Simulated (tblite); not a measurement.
# C2H3FSSi (SMILES F[SiH2]C=C=S): IPEA1-xTB

Aim: the vertical singlet–triplet gap of C2H3FSSi at IPEA1-xTB, from 2 runs. The job is set up through a Python script.

The results are computed with tblite 0.8.0.

30 further runs of the same task are left out: 30 set aside as unsound or not needed.

## (1) The structure to begin with

C2H3FSSi: 8 atoms, total charge 0, spin state singlet. SMILES: `F[SiH2]C=C=S`. Geometry: relaxed at GFN2-xTB. This is one conformer, not always the lowest.

Bond lengths: F1–Si2 1.605 Å, Si2–C3 1.881 Å, C3–C4 1.294 Å, C4–S5 1.555 Å, Si2–H6 1.455 Å, Si2–H7 1.455 Å, C3–H8 1.077 Å. Angles: F1–Si2–C3 108.1°, Si2–C3–C4 122.9°, C3–C4–S5 176.4°, F1–Si2–H6 105.0°, F1–Si2–H7 105.2°, C3–Si2–H6 111.4°, C3–Si2–H7 111.0°, Si2–C3–H8 116.6°, C4–C3–H8 120.6°, H6–Si2–H7 115.5°.

## (2) Energy and forces at IPEA1-xTB

Input file script.py:

```python
import json
import numpy as np
from tblite.interface import Calculator

symbols = ["F", "Si", "C", "C", "S", "H", "H", "H"]
numbers = np.array([9, 14, 6, 6, 16, 1, 1, 1])
positions = np.array([  # bohr
    [-2.369565, -0.617865, 2.766370],
    [0.504670, 0.077781, 2.090585],
    [0.812318, 0.174800, -1.448740],
    [-1.082019, -0.170075, -2.955248],
    [-3.465266, -0.612233, -4.617187],
    [0.918445, 2.560125, 3.200497],
    [2.010725, -1.962443, 3.154595],
    [2.670693, 0.549910, -2.190854],
])

calc = Calculator("IPEA1-xTB", numbers, positions, charge=0, uhf=0)
calc.set("verbosity", 0)
calc.set("accuracy", 0.1)
calc.add("spin-polarization", 1.0)
wfn = calc.singlepoint()

print(f"E(total): {wfn.get('energy') * 27.211386:.8f} eV")
eps = np.atleast_2d(wfn.get("orbital-energies")) * 27.211386
occ = np.atleast_2d(wfn.get("orbital-occupations"))
filled = occ.sum(axis=0) if eps.shape[0] == 1 else occ[0]
homo = np.nonzero(filled > 0.5)[0].max()
print(f"HOMO {eps[0, homo]:.4f} eV")
if homo + 1 < eps.shape[1]:
    print(f"LUMO {eps[0, homo + 1]:.4f} eV, gap {eps[0, homo + 1] - eps[0, homo]:.4f} eV")
mu = wfn.get("dipole") * 2.541746
print(f"dipole: {np.linalg.norm(mu):.4f} D, components " + " ".join(f"{c:.4f}" for c in mu))
q = wfn.get("charges")
g = wfn.get("gradient")
print("atom     charge      dE/dx        dE/dy        dE/dz   (Eh/bohr)")
for i, s in enumerate(symbols):
    print(f"{s:<2}{i + 1:<3} {q[i]:9.4f} {g[i, 0]:12.7f} {g[i, 1]:12.7f} {g[i, 2]:12.7f}")
print(f"gradient norm {np.linalg.norm(g):.6f} Eh/bohr")
out = {k: np.asarray(wfn.get(k)).tolist() for k in ("energy", "gradient", "charges", "dipole", "orbital-energies", "orbital-occupations")}
out.update(symbols=symbols, positions=(positions * 0.529177210903).tolist())
json.dump(out, open("results.json", "w"))
```

The run is started by

```
$ python script.py
```

The program printed:

```text
E(total): -477.81702263 eV
HOMO -10.8198 eV
LUMO -7.7768 eV, gap 3.0431 eV
dipole: 2.9471 D, components 2.8733 0.6371 -0.1532
atom     charge      dE/dx        dE/dy        dE/dz   (Eh/bohr)
F 1     -0.1649   -0.0114136   -0.0029319    0.0055191
Si2      0.2883    0.0067870    0.0016983   -0.0041495
C 3     -0.0830   -0.0069144   -0.0010611   -0.0258117
C 4      0.0857    0.0000739    0.0000297    0.0008394
S 5     -0.1269    0.0129914    0.0024688    0.0082100
H 6     -0.0449   -0.0003991    0.0135263    0.0046286
H 7     -0.0452    0.0058057   -0.0122263    0.0043180
H 8      0.0909   -0.0069309   -0.0015038    0.0064461
gradient norm 0.041133 Eh/bohr
```

Run time: 0.62 s. Hardware: 1 thread of Intel Xeon at 2.50GHz (Skylake/Cascade Lake), shared host.

## (3) The triplet, same level

Input file script.py:

```python
# IPEA1-xTB energy and gradient
import json
import numpy as np
from tblite.interface import Calculator
from tblite.interface import symbols_to_numbers

geometry = """
F     -1.253920    -0.326960     1.463900
Si     0.267060     0.041160     1.106290
C      0.429860     0.092500    -0.766640
C     -0.572580    -0.090000    -1.563850
S     -1.833740    -0.323980    -2.443310
H      0.486020     1.354760     1.693630
H      1.064030    -1.038480     1.669340
H      1.413270     0.291000    -1.159350
"""
lines = [l.split() for l in geometry.strip().splitlines()]
symbols = [l[0] for l in lines]
numbers = np.array(symbols_to_numbers(symbols))
positions = np.array([l[1:4] for l in lines], float) / 0.5291772

calc = Calculator("IPEA1-xTB", numbers, positions, charge=0, uhf=2)
calc.set("verbosity", 0)
calc.set("accuracy", 0.1)
calc.add("spin-polarization", 1.0)
res = calc.singlepoint()

print(f"total energy: {res.get('energy') * 627.5095:.8f} kcal/mol")
eps = np.atleast_2d(res.get("orbital-energies")) * 27.211386
occ = np.atleast_2d(res.get("orbital-occupations"))
filled = occ.sum(axis=0) if eps.shape[0] == 1 else occ[0]
homo = np.nonzero(filled > 0.5)[0].max()
print("  MO   occupation   energy/eV")
for i in range(max(0, homo - 4), min(eps.shape[1], homo + 5)):
    print(f"{i + 1:4d} {filled[i]:10.4f} {eps[0, i]:12.4f}")
mu = res.get("dipole") * 2.541746
print(f"|mu|: {np.linalg.norm(mu):.4f} D, components " + " ".join(f"{c:.4f}" for c in mu))
q = res.get("charges")
g = res.get("gradient")
print("atom     charge      dE/dx        dE/dy        dE/dz   (Eh/bohr)")
for i, s in enumerate(symbols):
    print(f"{s:<2}{i + 1:<3} {q[i]:9.4f} {g[i, 0]:12.7f} {g[i, 1]:12.7f} {g[i, 2]:12.7f}")
print(f"gradient norm {np.linalg.norm(g):.6f} Eh/bohr")
out = {k: np.asarray(res.get(k)).tolist() for k in ("energy", "gradient", "charges", "dipole", "orbital-energies", "orbital-occupations")}
out.update(symbols=symbols, positions=(positions * 0.529177210903).tolist())
json.dump(out, open("results.json", "w"))
```

The run is started by

```
$ python script.py
```

The program printed:

```text
total energy: -10949.29642612 kcal/mol
  MO   occupation   energy/eV
  11     1.0000     -13.8787
  12     1.0000     -13.1375
  13     1.0000     -12.4563
  14     1.0000     -11.3126
  15     1.0000      -7.7177
  16     0.0000      -6.5082
  17     0.0000      -5.3747
  18     0.0000      -5.2755
  19     0.0000      -4.5285
|mu|: 2.8654 D, components 2.7922 0.6249 -0.1547
atom     charge      dE/dx        dE/dy        dE/dz   (Eh/bohr)
F 1     -0.1656   -0.0111892   -0.0028775    0.0061426
Si2      0.2687    0.0073720    0.0020391   -0.0162890
C 3     -0.0217   -0.0380659   -0.0069798   -0.0519000
C 4      0.0065    0.0001435   -0.0001047    0.0147682
S 5     -0.0714    0.0495307    0.0092804    0.0292664
H 6     -0.0403   -0.0006101    0.0143811    0.0040726
H 7     -0.0407    0.0060005   -0.0130173    0.0034744
H 8      0.0646   -0.0131814   -0.0027213    0.0104650
gradient norm 0.095039 Eh/bohr
```

Run time: 1 s. Hardware: 1 thread of Intel Xeon at 2.50GHz (Skylake/Cascade Lake), shared host.

## (4) Results

At IPEA1-xTB:

| quantity | value |
| --- | --- |
| singlet: total energy | -17.55945 Eh |
| singlet: dipole moment | 2.95 D |
| singlet: HOMO energy | -10.82 eV |
| singlet: LUMO energy | -7.78 eV |
| singlet: HOMO–LUMO gap | 3.04 eV |
| singlet: largest force on an atom | 1.375 eV/Å |
| triplet: total energy | -17.44881 Eh |
| triplet: dipole moment | 2.87 D |
| triplet: HOMO energy (as the program lists it) | -7.72 eV |
| triplet: LUMO energy (as the program lists it) | -6.51 eV |
| triplet: largest force on an atom | 3.329 eV/Å |
| vertical energy of the triplet above the singlet | 3.011 eV |

What this shows: At this shape the triplet lies 3.01 eV (290 kJ/mol) above the singlet. The largest force (singlet) is 1.38 eV/Å: the shape isn't a stationary point for this species at this level.
